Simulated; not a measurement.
# CdO: the cost of one run

Computed with an electronic-structure code (DFT PBE, scalar-relativistic, plane waves, PAW, unless a step's input says otherwise).

**1. Starting point**

Symmetry: Pm-3n, No. 223, cubic system. The conventional cell has a = 6.288 Å, b = 6.288 Å, c = 6.288 Å, α = 90.00°, β = 90.00°, γ = 90.00°. Cd (site symmetry -4m2) is surrounded by 4 O at 2.22 Å. O (site symmetry -4m2) is surrounded by 4 Cd at 2.22 Å.

As a file:

```cif
data_structure
_symmetry_space_group_name_H-M 'P 1'
_symmetry_Int_Tables_number 1
_cell_length_a 6.2877
_cell_length_b 6.2877
_cell_length_c 6.2877
_cell_angle_alpha 90.000
_cell_angle_beta 90.000
_cell_angle_gamma 90.000
_cell_volume 248.58
loop_
_atom_site_label
_atom_site_type_symbol
_atom_site_fract_x
_atom_site_fract_y
_atom_site_fract_z
_atom_site_occupancy
Cd1 Cd 0.50000 0.00000 0.75000 1
Cd2 Cd 0.75000 0.50000 0.00000 1
Cd3 Cd 0.00000 0.75000 0.50000 1
Cd4 Cd 0.50000 0.00000 0.25000 1
Cd5 Cd 0.25000 0.50000 0.00000 1
Cd6 Cd 0.00000 0.25000 0.50000 1
O1 O 0.00000 0.50000 0.75000 1
O2 O 0.75000 0.00000 0.50000 1
O3 O 0.50000 0.75000 0.00000 1
O4 O 0.00000 0.50000 0.25000 1
O5 O 0.25000 0.00000 0.50000 1
O6 O 0.50000 0.25000 0.00000 1
```

The cell was relaxed beforehand at this level, from a generated guess; it needn't be the stable form of this composition. At a tolerance of 0.02 Å it has space group Pm-3n (No. 223); it has 20.72 Å³/atom, an uncorrected energy of -0.95 eV/atom over the elements.

**2. Static run: bands, density of states and charges**

input.yaml

```yaml
crystal:
  lattice:
    - [6.2876912, 0.0, 0.0]
    - [0.0, 6.2876912, 0.0]
    - [0.0, 0.0, 6.2876912]
  atoms:
    - { symbol: Cd, position: [0.5, 0.0, 0.75] }
    - { symbol: Cd, position: [0.75, 0.5, 0.0] }
    - { symbol: Cd, position: [0.0, 0.75, 0.5] }
    - { symbol: Cd, position: [0.5, 0.0, 0.25] }
    - { symbol: Cd, position: [0.25, 0.5, 0.0] }
    - { symbol: Cd, position: [0.0, 0.25, 0.5] }
    - { symbol: O, position: [0.0, 0.5, 0.75] }
    - { symbol: O, position: [0.75, 0.0, 0.5] }
    - { symbol: O, position: [0.5, 0.75, 0.0] }
    - { symbol: O, position: [0.0, 0.5, 0.25] }
    - { symbol: O, position: [0.25, 0.0, 0.5] }
    - { symbol: O, position: [0.5, 0.25, 0.0] }
basis:
  ecutwfc: 420
kpoints:
  mp_grid: { grid: [6, 6, 6] }
  band_path:
    path:
      - [[0.0, 0.0, 0.0], [0.0, 0.5, 0.0], [0.5, 0.5, 0.0], [0.0, 0.0, 0.0], [0.5, 0.5, 0.5], [0.0, 0.5, 0.0]]
      - [[0.5, 0.5, 0.5], [0.5, 0.5, 0.0]]
    npoints: 10
hamiltonian:
  xc: pbe
scf:
  occupations: { method: gaussian, width: 0.02 }
  n_extra_bands: 30
output:
  forces: true
  stress: true
  eigenvalues: true
  populations: true
  dos: { projected: true, de: 0.02, nscf_kmesh: { grid: [9, 9, 9] } }
  bader: false
  write_density: true
  write_potential: true
  elf: true
  volumetric_format: npy
```

Run with:

```sh
$ dft run input.yaml --threads 4 --pin off --max-ram 8192MiB --backend cpu --events-out ev --progress --plain --runs-dir out
```

What time and memory should one allow on 4 threads of Arm Neoverse V2, shared host?

About 36 s, with a peak of 1.4 GiB.
